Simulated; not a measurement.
# C2H6SeSi: one species, many methods

An exercise on one series of results from a longer session: the logs are not shown, and one member is left open.

The runs use an electronic-structure code, Gaussian basis; functionals in def2-TZVPP, the program's frozen cores in correlated methods.

The runs, in order: LDA (SPW92), PBE-D4, revPBE-D4, BLYP-D4, r2SCAN-D4, B97M-V, PBE0-D4, B3LYP-D4, r2SCANh-D4, r2SCAN0-D4, HSE06-D4, BHLYP-D4, CAM-B3LYP-D4, LC-ωPBE, ωB97X-V, ωB97M-V, B2PLYP, PBE-QIDH; CCSD(T)/def2-SVP; CCSD(T)/def2-TZVPP; MP2/def2-QZVPP; extrapolation to the limit; RPA on PBE.

### The relaxed structure

All runs share one geometry, relaxed beforehand with PBE0-D4 in a triple-zeta def2 set.

SMILES `[SiH3]C1C[Se]1`, 10 atoms, charge 0, spin multiplicity 1.

Atoms are counted from 1 here; the program's logs count them from 0.

Bond lengths: Si1–C2 1.865 Å, Si1–H5 1.484 Å, Si1–H6 1.484 Å, Si1–H7 1.491 Å, C2–C3 1.473 Å, C2–Se4 1.978 Å, C2–H8 1.086 Å, C3–Se4 1.957 Å, C3–H9 1.084 Å, C3–H10 1.084 Å. Angles: C2–Si1–H5 110.3°, C2–Si1–H6 107.8°, C2–Si1–H7 110.3°, H5–Si1–H6 110.6°, H5–Si1–H7 108.5°, H6–Si1–H7 109.3°, Si1–C2–C3 120.5°, Si1–C2–Se4 112.5°, Si1–C2–H8 118.2°, C3–C2–Se4 67.2°, C3–C2–H8 115.6°, Se4–C2–H8 111.2°, C2–C3–Se4 68.8°, C2–C3–H9 118.6°, C2–C3–H10 118.3°, Se4–C3–H9 113.4°, Se4–C3–H10 113.9°, H9–C3–H10 115.2° and more.

Set-up of the first run:

in.yaml reads:

```yaml
crystal:
  periodic: [false, false, false]
  atoms:
    - {symbol: Si, position_ang: [-0.897538, 1.087009, 0.211227]}
    - {symbol: C, position_ang: [0.210098, -0.163240, -0.619479]}
    - {symbol: C, position_ang: [1.099747, -1.023178, 0.180440]}
    - {symbol: Se, position_ang: [-0.469483, -2.012603, -0.441988]}
    - {symbol: H, position_ang: [-2.183136, 1.202426, -0.520543]}
    - {symbol: H, position_ang: [-1.129116, 0.632854, 1.605236]}
    - {symbol: H, position_ang: [-0.242858, 2.426805, 0.230694]}
    - {symbol: H, position_ang: [0.540008, 0.037749, -1.634762]}
    - {symbol: H, position_ang: [1.123960, -0.886249, 1.255879]}
    - {symbol: H, position_ang: [2.031518, -1.352673, -0.263805]}
basis:
  gaussian: {orbitals: def2-TZVPP}
hamiltonian: {xc: lda}
output: {orbitals: {seedname: orbitals}}
```

Steps of the session up to this table: LDA; PBE-D4 (GGA); revPBE-D4 (GGA); BLYP-D4 (GGA); r2SCAN-D4 (meta-GGA); B97M-V (meta-GGA); PBE0-D4 (hybrid); B3LYP-D4 (hybrid); r2SCANh-D4 (hybrid); r2SCAN0-D4 (hybrid); HSE06-D4 (hybrid); BHLYP-D4 (hybrid); CAM-B3LYP-D4 (range-separated); LC-ωPBE (range-separated); ωB97X-V (range-separated); ωB97M-V (range-separated); B2PLYP (double hybrid); PBE-QIDH (double hybrid).

One table of the session follows, with a row left open; its other results are not shown here.

It belongs to the step «Orbital energies across the functionals». 

```
  functional  HOMO (eV)  gap (eV)
 LDA (SPW92)          ?         ?
      PBE-D4      -5.22      3.73
   revPBE-D4      -5.17      3.75
     BLYP-D4      -5.04      3.68
   r2SCAN-D4      -5.44      4.14
      B97M-V      -5.57      4.25
     PBE0-D4      -6.35      5.77
    B3LYP-D4      -6.11      5.32
  r2SCANh-D4      -5.86      4.89
  r2SCAN0-D4      -6.49      6.03
    HSE06-D4      -5.95      5.00
    BHLYP-D4      -7.32      7.73
CAM-B3LYP-D4      -7.63      8.13
     LC-ωPBE      -9.01     10.62
     ωB97X-V      -8.65     10.17
     ωB97M-V      -8.52      9.89
```

Q: Estimate the row for LDA (SPW92) from the others.

The run gave: HOMO (eV): -5.36; gap (eV): 3.68. In the column «HOMO (eV)» it lies between r2SCAN-D4 (-5.44) and PBE-D4 (-5.22).

Run times: 22 of the runs behind this (inputs of 10 atoms) took 2 s to 1.9 min of wall time each (median 6 s), on 4 threads of Intel Xeon Platinum 8375C. Of these: BLYP-D4/def2-TZVPP single point, 2.6 s; LC-wPBE/def2-TZVPP single point, 3.5 s; CAM-B3LYP-D4/def2-TZVPP single point, 4.6 s; B3LYP-D4/def2-TZVPP single point, 7 s; B97M-V/def2-TZVPP single point, 10 s; CCSD(T)/def2-TZVPP single point, 1.9 min. Each time covers all that its run computed. The hosts were shared with other jobs. The program was a development build.
